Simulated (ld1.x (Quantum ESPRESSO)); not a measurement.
# Tellurium: generating and testing an RRKJ potential, part 2 of 2

Do these settings give a usable potential? It is generated, then checked for transferability, scattering, ghosts and hardness.

ld1.x (Quantum ESPRESSO) 7.5; LDA (PW92), scalar-relativistic. Earlier steps stand in the parts before.

## (3) Transferability test

Contents of Te.test.in:

```
 &input
   title='Te', zed=52., rel=1, dft='PW', iswitch=2,
   config='[Kr] 4d10 5s2 5p4'
 /
 &test
   file_pseudo='Te.UPF', nconf=10,
   configts(1)='4s2 4p6 4d10 5s2 5p4',
   configts(2)='4s2 4p6 4d10 5s2 5p3',
   configts(3)='4s2 4p6 4d10 5s2 5p2',
   configts(4)='4s2 4p6 4d10 5s2 5p1',
   configts(5)='4s2 4p6 4d9 5s2 5p5',
   configts(6)='4s2 4p6 4d10 5s1 5p5',
   configts(7)='4s1 4p6 4d10 5s2 5p4',
   configts(8)='4s2 4p6 4d10 5s1 5p4',
   configts(9)='4s2 4p6 4d10 5s2 5p4', lsdts(9)=1,
   configts(10)='4s2 4p6 4d10 5s2 5p3', lsdts(10)=1
 /
```

Command:

```bash
$ ld1.x < Te.test.in > Te.test.out
```

Te.test.out, the pseudopotential blocks:

```text
     ---------------------- Testing the pseudopotential ----------------------

     Te
     scalar relativistic calculation

     atomic number is 52.00   valence charge is 24.00
     dft =PW   lsd =0 sic =0 latt =0  beta=0.20 tr2=1.0E-14
     mesh =1245 r(mesh) =  99.36066 xmin = -7.00 dx = 0.01250

     n l     nl             e AE (Ry)        e PS (Ry)    De AE-PS (Ry)
     1 0     4S   1( 2.00)      -12.05343      -12.05363        0.00020
     2 1     4P   1( 6.00)       -8.39332       -8.39339        0.00007
     3 2     4D   1(10.00)       -3.06494       -3.06496        0.00002
     2 0     5S   1( 2.00)       -1.12876       -1.16878        0.04002  !
     3 1     5P   1( 4.00)       -0.44916       -0.45838        0.00923  !

     eps = 2.5E-15  iter = 12

     Etot =  -13577.696645 Ry,   -6788.848323 Ha, -184733.973871 eV
     Etotps =  -682.800304 Ry,    -341.400152 Ha,   -9289.971395 eV

     Ekin =     195.935320 Ry,      97.967660 Ha,    2665.835832 eV
     Encl =   -1099.985876 Ry,    -549.992938 Ha,  -14966.070271 eV
     Ehrt =     438.061224 Ry,     219.030612 Ha,    5960.126581 eV
     Ecxc =    -194.384514 Ry,     -97.192257 Ha,   -2644.736042 eV
     (Ecc =    -145.582152 Ry,     -72.791076 Ha,   -1980.746080 eV)
     Epseu=     -22.426457 Ry,     -11.213229 Ha,    -305.127496 eV

     ---------------------- End of pseudopotential test ----------------------

     ---------------------- Testing the pseudopotential ----------------------

     Te
     [...]
     n l     nl             e AE (Ry)        e PS (Ry)    De AE-PS (Ry)
     1 0     4S   1( 2.00)      -12.72131      -12.73836        0.01705  !
     2 1     4P   1( 6.00)       -9.06076       -9.07751        0.01675  !
     3 2     4D   1(10.00)       -3.73006       -3.74654        0.01648  !
     2 0     5S   1( 2.00)       -1.74434       -1.80479        0.06045  !
     3 1     5P   1( 3.00)       -1.02096       -1.05151        0.03054  !

     eps = 9.0E-15  iter = 17

     Etot =  -13576.968285 Ry,   -6788.484143 Ha, -184724.064028 eV
     Etotps =  -682.052053 Ry,    -341.026027 Ha,   -9279.790934 eV
     dEtot_ae =       0.728360 Ry
     dEtot_ps =       0.748250 Ry,   Delta E=      -0.019890 Ry

     [...]
     ---------------------- End of pseudopotential test ----------------------

     ---------------------- Testing the pseudopotential ----------------------

     Te
     [...]
     n l     nl             e AE (Ry)        e PS (Ry)    De AE-PS (Ry)
     1 0     4S   1( 2.00)      -13.48657      -13.51873        0.03217  !
     2 1     4P   1( 6.00)       -9.82506       -9.85667        0.03160  !
     3 2     4D   1(10.00)       -4.48991       -4.52109        0.03118  !
     2 0     5S   1( 2.00)       -2.43060       -2.51363        0.08303  !
     3 1     5P   1( 2.00)       -1.66013       -1.71464        0.05451  !

     eps = 6.2E-15  iter = 12

     Etot =  -13575.632948 Ry,   -6787.816474 Ha, -184705.895845 eV
     Etotps =  -680.674113 Ry,    -340.337057 Ha,   -9261.043102 eV
     dEtot_ae =       2.063697 Ry
     dEtot_ps =       2.126190 Ry,   Delta E=      -0.062493 Ry

     [...]
     ---------------------- End of pseudopotential test ----------------------

     ---------------------- Testing the pseudopotential ----------------------

     Te
     [...]
     n l     nl             e AE (Ry)        e PS (Ry)    De AE-PS (Ry)
     1 0     4S   1( 2.00)      -14.33149      -14.37759        0.04610  !
     2 1     4P   1( 6.00)      -10.66842      -10.71358        0.04516  !
     3 2     4D   1(10.00)       -5.32643       -5.37118        0.04475  !
     2 0     5S   1( 2.00)       -3.17060       -3.27990        0.10930  !
     3 1     5P   1( 1.00)       -2.35084       -2.43385        0.08301  !

     eps = 6.2E-15  iter = 17

     Etot =  -13573.631776 Ry,   -6786.815888 Ha, -184678.668514 eV
     Etotps =  -678.604143 Ry,    -339.302072 Ha,   -9232.879726 eV
     dEtot_ae =       4.064869 Ry
     dEtot_ps =       4.196160 Ry,   Delta E=      -0.131292 Ry

     [...]
     ---------------------- End of pseudopotential test ----------------------

     ---------------------- Testing the pseudopotential ----------------------

     Te
     [...]
     n l     nl             e AE (Ry)        e PS (Ry)    De AE-PS (Ry)
     1 0     4S   1( 2.00)      -12.59397      -12.58159       -0.01237  !
     2 1     4P   1( 6.00)       -8.91045       -8.89903       -0.01142  !
     3 2     4D   1( 9.00)       -3.52222       -3.51176       -0.01046  !
     2 0     5S   1( 2.00)       -1.26295       -1.30478        0.04183  !
     3 1     5P   1( 5.00)       -0.52620       -0.53270        0.00649  !

     eps = 6.3E-15  iter = 17

     Etot =  -13574.891836 Ry,   -6787.445918 Ha, -184695.812497 eV
     Etotps =  -680.007415 Ry,    -340.003707 Ha,   -9251.972208 eV
     dEtot_ae =       2.804809 Ry
     dEtot_ps =       2.792889 Ry,   Delta E=       0.011920 Ry

     [...]
     ---------------------- End of pseudopotential test ----------------------

     ---------------------- Testing the pseudopotential ----------------------

     Te
     [...]
     n l     nl             e AE (Ry)        e PS (Ry)    De AE-PS (Ry)
     1 0     4S   1( 2.00)      -12.15603      -12.16167        0.00564  !
     2 1     4P   1( 6.00)       -8.49511       -8.49971        0.00460
     3 2     4D   1(10.00)       -3.16286       -3.16668        0.00382
     2 0     5S   1( 1.00)       -1.18452       -1.22670        0.04217  !
     3 1     5P   1( 5.00)       -0.48898       -0.49770        0.00873  !

     eps = 9.0E-15  iter = 13

     Etot =  -13577.009015 Ry,   -6788.504507 Ha, -184724.618185 eV
     Etotps =  -682.080517 Ry,    -341.040258 Ha,   -9280.178193 eV
     dEtot_ae =       0.687630 Ry
     dEtot_ps =       0.719787 Ry,   Delta E=      -0.032157 Ry

     [...]
     ---------------------- End of pseudopotential test ----------------------

     ---------------------- Testing the pseudopotential ----------------------

     Te
     [...]
     n l     nl             e AE (Ry)        e PS (Ry)    De AE-PS (Ry)
     1 0     4S   1( 1.00)      -13.40999      -13.41477        0.00479
     2 1     4P   1( 6.00)       -9.71381       -9.71547        0.00166
     3 2     4D   1(10.00)       -4.29885       -4.30046        0.00161
     2 0     5S   1( 2.00)       -1.91251       -1.97431        0.06180  !
     3 1     5P   1( 4.00)       -1.13042       -1.15513        0.02471  !

     eps = 1.6E-15  iter = 12

     Etot =  -13564.983225 Ry,   -6782.491613 Ha, -184560.998983 eV
     Etotps =  -670.078138 Ry,    -335.039069 Ha,   -9116.877515 eV
     dEtot_ae =      12.713420 Ry
     dEtot_ps =      12.722165 Ry,   Delta E=      -0.008746 Ry

     [...]
     ---------------------- End of pseudopotential test ----------------------

     ---------------------- Testing the pseudopotential ----------------------

     Te
     [...]
     n l     nl             e AE (Ry)        e PS (Ry)    De AE-PS (Ry)
     1 0     4S   1( 2.00)      -12.82559      -12.84839        0.02281  !
     2 1     4P   1( 6.00)       -9.16419       -9.18574        0.02155  !
     3 2     4D   1(10.00)       -3.82948       -3.85000        0.02052  !
     2 0     5S   1( 1.00)       -1.80225       -1.86477        0.06253  !
     3 1     5P   1( 4.00)       -1.06548       -1.09511        0.02963  !

     eps = 5.1E-15  iter = 16

     Etot =  -13576.238194 Ry,   -6788.119097 Ha, -184714.130630 eV
     Etotps =  -681.290515 Ry,    -340.645258 Ha,   -9269.429676 eV
     dEtot_ae =       1.458451 Ry
     dEtot_ps =       1.509788 Ry,   Delta E=      -0.051337 Ry

     [...]
     ---------------------- End of pseudopotential test ----------------------

     ---------------------- Testing the pseudopotential ----------------------

     Te
     [...]
     n l     nl             e AE (Ry)        e PS (Ry)    De AE-PS (Ry)
     1 0     4S   1( 1.00)      -12.05130      -12.05386        0.00256
     2 1     4P   1( 3.00)       -8.39174       -8.39404        0.00230
     3 2     4D   1( 5.00)       -3.06677       -3.06797        0.00119
     2 0     5S   1( 1.00)       -1.16028       -1.19165        0.03137  !
     3 1     5P   1( 3.00)       -0.48059       -0.48100        0.00041
     1 0     4S   2( 1.00)      -12.04316      -12.04481        0.00165
     2 1     4P   2( 3.00)       -8.38256       -8.38418        0.00162
     3 2     4D   2( 5.00)       -3.05075       -3.05343        0.00268
     2 0     5S   2( 1.00)       -1.08291       -1.13746        0.05456  !
     3 1     5P   2( 1.00)       -0.40448       -0.42851        0.02403  !

     eps = 4.8E-15  iter = 12

     Etot =  -13577.734432 Ry,   -6788.867216 Ha, -184734.487990 eV
     Etotps =  -682.826510 Ry,    -341.413255 Ha,   -9290.327952 eV
     dEtot_ae =      -0.037787 Ry
     dEtot_ps =      -0.026206 Ry,   Delta E=      -0.011581 Ry

     [...]
     ---------------------- End of pseudopotential test ----------------------

     ---------------------- Testing the pseudopotential ----------------------

     Te
     [...]
     n l     nl             e AE (Ry)        e PS (Ry)    De AE-PS (Ry)
     1 0     4S   1( 1.00)      -12.71521      -12.73725        0.02204  !
     2 1     4P   1( 3.00)       -9.05567       -9.07717        0.02150  !
     3 2     4D   1( 5.00)       -3.73089       -3.75023        0.01934  !
     2 0     5S   1( 1.00)       -1.79460       -1.84132        0.04672  !
     3 1     5P   1( 3.00)       -1.07238       -1.08828        0.01589  !
     1 0     4S   2( 1.00)      -12.70114      -12.72160        0.02046  !
     2 1     4P   2( 3.00)       -9.03975       -9.06009        0.02034  !
     3 2     4D   2( 5.00)       -3.70297       -3.72513        0.02216  !
     2 0     5S   2( 1.00)       -1.65829       -1.74978        0.09149  !
     3 1     5P   2( 0.00)       -0.93335       -0.99816        0.06482  !

     eps = 7.8E-15  iter = 16

     Etot =  -13577.070532 Ry,   -6788.535266 Ha, -184725.455170 eV
     Etotps =  -682.119340 Ry,    -341.059670 Ha,   -9280.706407 eV
     dEtot_ae =       0.626113 Ry
     dEtot_ps =       0.680964 Ry,   Delta E=      -0.054851 Ry

     [...]
     ---------------------- End of pseudopotential test ----------------------
```

Excitation and ionisation energies from 4s2 4p6 4d10 5s2 5p4, with the error of the potential. Spin-polarised rows fill open shells by Hund's rule and count from the unpolarised reference.

```csv
valence configuration,charge,ΔE all-electron (eV),error AE − PS (meV)
4s2 4p6 4d10 5s2 5p3,+1,9.910,-271
4s2 4p6 4d10 5s2 5p2,+2,28.078,-850
4s2 4p6 4d10 5s2 5p1,+3,55.305,-1786
4s2 4p6 4d9 5s2 5p5,0,38.161,+162
4s2 4p6 4d10 5s1 5p5,0,9.356,-438
4s1 4p6 4d10 5s2 5p4,+1,172.975,-119
4s2 4p6 4d10 5s1 5p4,+1,19.843,-698
4s2 4p6 4d10 5s2 5p4 (spin-polarised),0,-0.514,-158
4s2 4p6 4d10 5s2 5p3 (spin-polarised),+1,8.519,-746
```

## (4) Scattering by logarithmic derivatives

Taken from the files of the generation run. The phase is arctan(r·u′/u) with u = r·R, unwrapped, with energies in Ry. A pole is an energy at which the radial function vanishes at the test radius. The pseudo phase is shifted by a multiple of π to meet the all-electron one at the reference energy. Levels narrower than the energy grid can be missing from the poles. The last column is the largest difference on the grid between −1 and +1 Ry.

| channel | radius (bohr) | reference (Ry) | poles AE | poles PS | window around the reference with phases within 0.05 rad (Ry) | largest difference near zero (rad) |
| --- | --- | --- | --- | --- | --- | --- |
| s | 1.24 | -12.05 | -10.32 | -10.33 | below 1.0 | 0.047 |
| p | 1.24 | -8.39 | -6.01 | -6.03 | below 5.0 | 0.010 |
| d | 1.24 | -3.06 | 0.54 | 0.52 | the whole range | 0.001 |

Phases (rad) along the scan:

```csv
E (Ry),s AE,s PS,p AE,p PS
-14.00,0.679,0.674,1.209,1.208
-13.04,-0.488,-0.492,1.152,1.150
-12.08,-1.265,-1.265,1.054,1.052
-11.12,-1.486,-1.486,0.854,0.850
-10.16,-1.584,-1.584,0.306,0.301
-9.20,-1.641,-1.642,-0.747,-0.748
-8.24,-1.681,-1.683,-1.259,-1.259
-7.28,-1.713,-1.716,-1.451,-1.452
-6.32,-1.741,-1.745,-1.549,-1.550
-5.36,-1.767,-1.772,-1.610,-1.611
-4.40,-1.794,-1.800,-1.653,-1.655
-3.44,-1.821,-1.831,-1.689,-1.692
-2.48,-1.852,-1.865,-1.720,-1.723
-1.52,-1.888,-1.905,-1.749,-1.754
-0.56,-1.930,-1.955,-1.778,-1.784
0.40,-1.983,-2.021,-1.808,-1.817
1.36,-2.051,-2.111,-1.842,-1.854
2.32,-2.145,-2.243,-1.882,-1.898
3.28,-2.280,-2.450,-1.929,-1.953
4.24,-2.482,-2.780,-1.990,-2.026
```

## (5) Cutoff and ghost test in a Bessel basis

This step uses the generator's waves and projectors in a separate script. Basis: spherical Bessel functions vanishing at 20 bohr, q² up to the cutoff; potential fixed at the reference.

All-electron valence levels (Ry): 4p -8.3933, 5p -0.4492, 4d -3.0649, 4s -12.0534, 5s -1.1288. The lowest levels of each channel (Ry) by cutoff; the last column sums, over occupied levels, occupation times the distance from the level at 400 Ry. A positive value at high cutoff is not a bound level.

```csv
cutoff (Ry),p #1,p #2,d #1,s #1,s #2,f #1,Σ f·Δε (mRy)
8,-3.7498,-0.0859,-0.1351,-9.8302,-0.7101,0.1139,64014.2
18,-6.8416,-0.2773,-1.0275,-10.4546,-0.9548,0.1139,34036.1
35,-7.8357,-0.3993,-2.2572,-11.0624,-0.9995,0.1139,13981.6
55,-7.8885,-0.4038,-2.9145,-11.8185,-1.1155,0.1139,5329.3
90,-8.2249,-0.4330,-3.0629,-11.9761,-1.1599,0.1139,1306.3
140,-8.3859,-0.4560,-3.0649,-12.0247,-1.1637,0.1139,123.2
230,-8.3931,-0.4583,-3.0650,-12.0505,-1.1685,0.1139,9.1
400,-8.3934,-0.4584,-3.0650,-12.0535,-1.1688,0.1139,0.0
```

The sum stays within 10 mRy from 230 Ry and within 1 mRy only somewhere over 300 Ry. The sum leaves out empty levels, which can need more. Ghost test: no level below the all-electron spectrum of its channel (p, d, s, f tested).

## (6) Results

This closing draws on all 2 parts.

```
                                                quantity                                value
               cutoffs for 10 and 1 mRy, occupied levels               230 Ry and over 300 Ry
                                            bound ghosts                           none found
                       largest miss of a reference level                         544 meV (5s)
         largest test error (AE − PS), unpolarised tests  -1786 meV, for 4s2 4p6 4d10 5s2 5p1
largest phase difference near zero energy, channels read                            0.047 rad
```

What this shows: Already in the reference configuration the 5s level is off by 544 meV; it has no partial wave or projector of its own. The worst unpolarised test, 4s2 4p6 4d10 5s2 5p1, is off by 1786 meV on 55.3 eV; by total energies transferability rates as poor. That test lies far up in energy; among those under 40 eV, nearer to bonding, the largest error is 850 meV. By its cutoff, 230 Ry for the looser tolerance, it is very hard. The tighter tolerance needs over 300 Ry, and converged work needs a cutoff nearer that. The slowest occupied level is 4s: taken alone it needs 300 Ry to come within 1 mRy, against 200 Ry for 5s. No bound ghost shows below the valence levels. Of the channels read, s scatters worst near zero energy, by up to 0.05 rad. All of this concerns the isolated atom, not yet a solid.

Time and hardware: the calculation behind this took 2.7 s on one thread (processor not recorded).
